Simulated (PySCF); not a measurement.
**B2PH3ClF (SMILES BPB(F)Cl) at 5 levels**

Aim: a comparison of 5 runs (HF/STO-3G, B3LYP/6-31G*, PBE/cc-pVDZ, PBE0/def2-SVP) of B2PH3ClF. The job is set up through a Python script.

The results are computed with PySCF 2.14.0.

## Step 1: The molecule

The species is B2PH3ClF (8 atoms), meant as a singlet with charge 0. As SMILES, `BPB(F)Cl`. Geometry: relaxed at PBE0-D4/def2-TZVP. This is one conformer, not always the lowest.

Bond lengths: B1–P2 1.839 Å, P2–B3 1.886 Å, B3–F4 1.317 Å, B3–Cl5 1.747 Å, B1–H6 1.192 Å, B1–H7 1.191 Å, P2–H8 1.407 Å. Angles: B1–P2–B3 111.5°, P2–B3–F4 120.5°, P2–B3–Cl5 120.8°, F4–B3–Cl5 118.7°, B1–P2–H8 111.0°, B3–P2–H8 106.4°, P2–B1–H6 119.4°, P2–B1–H7 118.2°, H6–B1–H7 122.2°.

## Step 2: Energy and forces at HF/STO-3G (run 1)

Input file input.py:

```python
from pyscf import gto, scf

mol = gto.M(
    atom='''
B     -0.315584     0.807858     2.831188
P      0.278168    -1.632345     0.427834
B      0.656113    -0.206925    -2.817393
F     -0.382103    -1.294084    -4.801794
Cl     2.529209     2.473274    -3.279053
H     -1.656345     0.334293     4.577106
H      0.827133     2.740670     2.687002
H     -1.762548    -3.330831     0.269664
''',
    spin=0,
    verbose=4,
    unit='bohr',
    max_memory=1860,
    basis='sto-3g',
)

mf = scf.RHF(mol)
mf.conv_tol = 1e-10
mf.kernel()
if not mf.converged:
    mf = mf.newton().run(mf.mo_coeff, mf.mo_occ)

e_final = mf.e_tot
print(f'total energy: {e_final:.8f} hartree')
grad = mf.nuc_grad_method().kernel()
dip = mf.dip_moment()
pop, q = mf.mulliken_pop()
```

Run with:

```sh
OMP_NUM_THREADS=1 python input.py
```

Log:

```text
PySCF version 2.14.0

[... 62 lines left out ...]
converged SCF energy = -940.128759054256
total energy: -940.12875905 hartree
[... 11 lines left out ...]
Dipole moment(X, Y, Z, Debye): -1.47298, -1.54312,  0.45866
[... 6 lines left out ...]
pop of  1 P 1s            1.99976
pop of  1 P 2s            1.99175
pop of  1 P 3s            1.55416
pop of  1 P 2px           1.98185
pop of  1 P 2py           1.97573
pop of  1 P 2pz           1.97348
pop of  1 P 3px           1.27866
pop of  1 P 3py           1.04812
pop of  1 P 3pz           0.98385
pop of  2 B 1s            1.99068
pop of  2 B 2s            0.92258
pop of  2 B 2px           0.47640
pop of  2 B 2py           0.54429
pop of  2 B 2pz           0.73058
pop of  3 F 1s            1.99869
pop of  3 F 2s            1.93149
pop of  3 F 2px           1.76692
pop of  3 F 2py           1.80022
pop of  3 F 2pz           1.67080
pop of  4 Cl 1s           1.99996
pop of  4 Cl 2s           1.99870
pop of  4 Cl 3s           1.96236
pop of  4 Cl 2px          1.99584
pop of  4 Cl 2py          1.99301
pop of  4 Cl 2pz          1.99917
pop of  4 Cl 3px          1.75423
pop of  4 Cl 3py          1.59517
pop of  4 Cl 3pz          1.95610
pop of  5 H 1s            1.06021
pop of  6 H 1s            1.05364
pop of  7 H 1s            1.07617
 ** Mulliken atomic charges  **
charge of    0B =      0.06458
charge of    1P =      0.21264
charge of    2B =      0.33546
charge of    3F =     -0.16812
charge of    4Cl =     -0.25455
charge of    5H =     -0.06021
charge of    6H =     -0.05364
charge of    7H =     -0.07617
```

Wall time 3.3 s (1 thread of Intel Xeon at 2.70GHz, shared host); peak memory 0.12 GiB.

## Step 3: Energy and forces at B3LYP/6-31G(d) (spherical functions) (run 2)

Input file run.py:

```python
import pyscf.grad
from pyscf import gto, dft

mol = gto.M(
    atom=[
    ('B', (-0.167000, 0.427500, 1.498200)),
    ('P', (0.147200, -0.863800, 0.226400)),
    ('B', (0.347200, -0.109500, -1.490900)),
    ('F', (-0.202200, -0.684800, -2.541000)),
    ('Cl', (1.338400, 1.308800, -1.735200)),
    ('H', (-0.876500, 0.176900, 2.422100)),
    ('H', (0.437700, 1.450300, 1.421900)),
    ('H', (-0.932700, -1.762600, 0.142700)),
],
    spin=0,
    basis='6-31g*',
    verbose=3,
    max_memory=1860,
)

mf = dft.RKS(mol, xc='b3lyp')
mf.conv_tol = 1e-10
mf.grids.level = 5
mf.kernel()
if not mf.converged:
    mf = mf.newton().run(mf.mo_coeff, mf.mo_occ)

e_final = mf.e_tot
print('E = %.10f Eh' % e_final)
grad = mf.Gradients().kernel()
mf.analyze()
```

Run with:

```sh
OMP_NUM_THREADS=1 python run.py
```

Log:

```text
converged SCF energy = -952.97979896457
[... 13 lines left out ...]
MO #4   energy= -9.471420467255    occ= 2
[... 7 lines left out ...]
MO #12  energy= -4.71630109048483  occ= 2
[... 7 lines left out ...]
MO #20  energy= -0.480117662912833 occ= 2
[... 7 lines left out ...]
MO #28  energy= -0.0669261320827221 occ= 0
[... 7 lines left out ...]
MO #36  energy= 0.210927294114733  occ= 0
[... 7 lines left out ...]
MO #44  energy= 0.4286997219949    occ= 0
[... 7 lines left out ...]
MO #52  energy= 0.690429806115045  occ= 0
[... 7 lines left out ...]
MO #60  energy= 0.898856373242266  occ= 0
[... 7 lines left out ...]
MO #68  energy= 1.26966288001186   occ= 0
[... 7 lines left out ...]
MO #76  energy= 1.76114492974906   occ= 0
[... 7 lines left out ...]
MO #84  energy= 3.13613119154981   occ= 0
[... 9 lines left out ...]
Dipole moment(X, Y, Z, Debye): -0.75496, -0.66187,  0.45444
```

It took 52 s on 1 thread of Intel Xeon at 2.70GHz, shared host; peak memory 0.82 GiB.

## Step 4: Energy and forces at B3LYP/6-31G(d) (Cartesian functions) (run 3)

Input file calc.py:

```python
import pyscf.grad
from pyscf import gto, dft

molecule = gto.M(
    atom='''
B     -0.167000     0.427500     1.498200
P      0.147200    -0.863800     0.226400
B      0.347200    -0.109500    -1.490900
F     -0.202200    -0.684800    -2.541000
Cl     1.338400     1.308800    -1.735200
H     -0.876500     0.176900     2.422100
H      0.437700     1.450300     1.421900
H     -0.932700    -1.762600     0.142700
''',
    max_memory=1860,
    spin=0,
    cart=True,
    basis='6-31g*',
    verbose=4,
    charge=0,
)

calc0 = dft.RKS(molecule)
calc0.xc = 'b3lyp'
calc0.grids.level = 5
calc0.conv_tol = 1e-10
calc0.kernel()
if not calc0.converged:
    calc0 = calc0.newton().run(calc0.mo_coeff, calc0.mo_occ)

e_final = calc0.e_tot
print('E(%s) = %.9f' % ('B3LYP', e_final))
grad = calc0.Gradients().kernel()
calc0.analyze()
```

Run with:

```sh
OMP_NUM_THREADS=1 python calc.py
```

Log:

```text
PySCF version 2.14.0

[... 98 lines left out ...]
Two-electron Coulomb Energy =          668.702548163498250
[... 10 lines left out ...]
MO #8   energy= -6.87563312079694  occ= 2
[... 8 lines left out ...]
MO #17  energy= -0.570249443928713 occ= 2
[... 8 lines left out ...]
MO #26  energy= -0.328670163394205 occ= 2
[... 8 lines left out ...]
MO #35  energy= 0.174574428246801  occ= 0
[... 8 lines left out ...]
MO #44  energy= 0.428061279990088  occ= 0
[... 8 lines left out ...]
MO #53  energy= 0.724344772317308  occ= 0
[... 8 lines left out ...]
MO #62  energy= 0.949114017171464  occ= 0
[... 8 lines left out ...]
MO #71  energy= 1.4276242001502    occ= 0
[... 8 lines left out ...]
MO #80  energy= 1.87578667883594   occ= 0
[... 8 lines left out ...]
MO #89  energy= 4.56873577671421   occ= 0
[... 61 lines left out ...]
pop of  3  F 3dxy         0.00116
pop of  3  F 3dxz         0.00337
pop of  3  F 3dyy         0.00080
pop of  3  F 3dyz         0.00357
pop of  3  F 3dzz         0.00153
pop of  4 Cl 1s           1.99999
pop of  4 Cl 2s           1.99969
pop of  4 Cl 3s           1.80917
pop of  4 Cl 4s           0.00525
pop of  4 Cl 2px          1.99994
pop of  4 Cl 2py          1.99993
pop of  4 Cl 2pz          1.99996
pop of  4 Cl 3px          1.71727
pop of  4 Cl 3py          1.58446
pop of  4 Cl 3pz          1.91726
pop of  4 Cl 4px          0.00324
pop of  4 Cl 4py          0.00546
pop of  4 Cl 4pz          0.00262
pop of  4 Cl 3dxx         0.00086
pop of  4 Cl 3dxy         0.00500
pop of  4 Cl 3dxz         0.00065
pop of  4 Cl 3dyy         0.00173
pop of  4 Cl 3dyz         0.00116
pop of  4 Cl 3dzz         0.00155
pop of  5  H 1s           0.96005
pop of  5  H 2s           0.00516
pop of  6  H 1s           0.95697
pop of  6  H 2s           0.00543
pop of  7  H 1s           0.96627
pop of  7  H 2s           0.00630
 ** Mulliken atomic charges  **
charge of    0B =     -0.18879
charge of    1P =      0.16388
charge of    2B =      0.21643
charge of    3F =     -0.23615
charge of    4Cl =     -0.05521
charge of    5H =      0.03480
charge of    6H =      0.03760
charge of    7H =      0.02744
Dipole moment(X, Y, Z, Debye): -0.75204, -0.65481,  0.45652
```

It took 60 s on 1 thread of Intel Xeon at 2.70GHz, shared host; peak memory 0.87 GiB.

Run 4 isn't shown in full; the table further down has it.

## Step 5: Energy and gradient at PBE0/def2-SVP (run 5)

Input file run.py:

```python
from pyscf import gto, dft

system = gto.Mole()
system.atom = '''
B       -0.167000       0.427500       1.498200
P        0.147200      -0.863800       0.226400
B        0.347200      -0.109500      -1.490900
F       -0.202200      -0.684800      -2.541000
Cl       1.338400       1.308800      -1.735200
H       -0.876500       0.176900       2.422100
H        0.437700       1.450300       1.421900
H       -0.932700      -1.762600       0.142700
'''
system.basis = 'def2-svp'
system.max_memory = 1860
system.charge = 0
system.verbose = 4
system.spin = 0
system.build()

mf = dft.RKS(system)
mf.xc = 'pbe0'
mf.grids.level = 5
mf.conv_tol = 1e-10
mf.kernel()
if not mf.converged:
    mf = mf.newton().run(mf.mo_coeff, mf.mo_occ)

etot = mf.e_tot
print(f'total energy: {etot:.8f} hartree')
grad = mf.nuc_grad_method().kernel()
dip = mf.dip_moment()
pop, q = mf.mulliken_pop()
```

Run with:

```sh
OMP_NUM_THREADS=1 python run.py
```

Log:

```text
PySCF version 2.14.0

[... 77 lines left out ...]
converged SCF energy = -952.176090194233
total energy: -952.17609019 hartree
[... 12 lines left out ...]
Dipole moment(X, Y, Z, Debye): -0.55691, -0.51314,  0.46029
[... 63 lines left out ...]
pop of  4 Cl 3s           1.26021
pop of  4 Cl 4s           0.66622
pop of  4 Cl 2px          1.97697
pop of  4 Cl 2py          1.97594
pop of  4 Cl 2pz          1.97869
pop of  4 Cl 3px          0.70921
pop of  4 Cl 3py          0.67614
pop of  4 Cl 3pz          0.77490
pop of  4 Cl 4px          1.01360
pop of  4 Cl 4py          0.90366
pop of  4 Cl 4pz          1.13473
pop of  4 Cl 3dxy         0.00887
pop of  4 Cl 3dyz         0.00331
pop of  4 Cl 3dz^2        0.00335
pop of  4 Cl 3dxz         0.00177
pop of  4 Cl 3dx2-y2      0.00511
pop of  5 H 1s            0.73303
pop of  5 H 2s            0.23463
pop of  5 H 2px           0.00436
pop of  5 H 2py           0.00202
pop of  5 H 2pz           0.00735
pop of  6 H 1s            0.73193
pop of  6 H 2s            0.22722
pop of  6 H 2px           0.00356
pop of  6 H 2py           0.00857
pop of  6 H 2pz           0.00170
pop of  7 H 1s            0.71688
pop of  7 H 2s            0.22160
pop of  7 H 2px           0.00939
pop of  7 H 2py           0.00726
pop of  7 H 2pz           0.00233
 ** Mulliken atomic charges  **
charge of    0B =     -0.06104
charge of    1P =     -0.06539
charge of    2B =      0.18220
charge of    3F =     -0.06682
charge of    4Cl =     -0.07713
charge of    5H =      0.01861
charge of    6H =      0.02703
charge of    7H =      0.04254
```

It took 62 s on 1 thread of Intel Xeon at 2.70GHz, shared host; peak memory 0.91 GiB.

## Step 6: The series

```csv
run,level,integration grid,Cartesian functions,energy (Eh),dipole moment (D),HOMO energy (eV),LUMO energy (eV),wall time
1,HF/STO-3G,–,no,-940.128759,2.18,-7.45,6.11,3.3 s
2,B3LYP/6-31G* (spherical functions),5,no,-952.979799,1.10,-7.42,-1.82,52 s
3,B3LYP/6-31G* (Cartesian functions),5,yes,-952.987501,1.10,-7.42,-1.82,60 s
4,PBE/cc-pVDZ,5,no,-952.464474,0.88,-6.68,-2.73,59 s
5,PBE0/def2-SVP,5,no,-952.176090,0.89,-7.75,-1.86,62 s
```

## Step 7: Summary of results

| quantity | value |
| --- | --- |
| run 5: total energy | -952.17609 Eh |
| run 5: dipole moment | 0.89 D |
| run 5: HOMO energy | -7.75 eV |
| run 5: LUMO energy | -1.86 eV |
| run 5: HOMO–LUMO gap | 5.89 eV |
| run 5: largest force on an atom | 0.331 eV/Å |

In words: The dipole moment (its size) runs from 0.88 D (PBE/cc-pVDZ) to 2.18 D (HF/STO-3G). The two ends differ in method and basis. The HOMO–LUMO gap runs from 3.95 eV (PBE/cc-pVDZ) to 13.56 eV (HF/STO-3G). Totals of different functionals can't be ranked against each other. In run 1 the basis is minimal, so the values are rough. All runs together took 3.9 min, the longest 62 s.
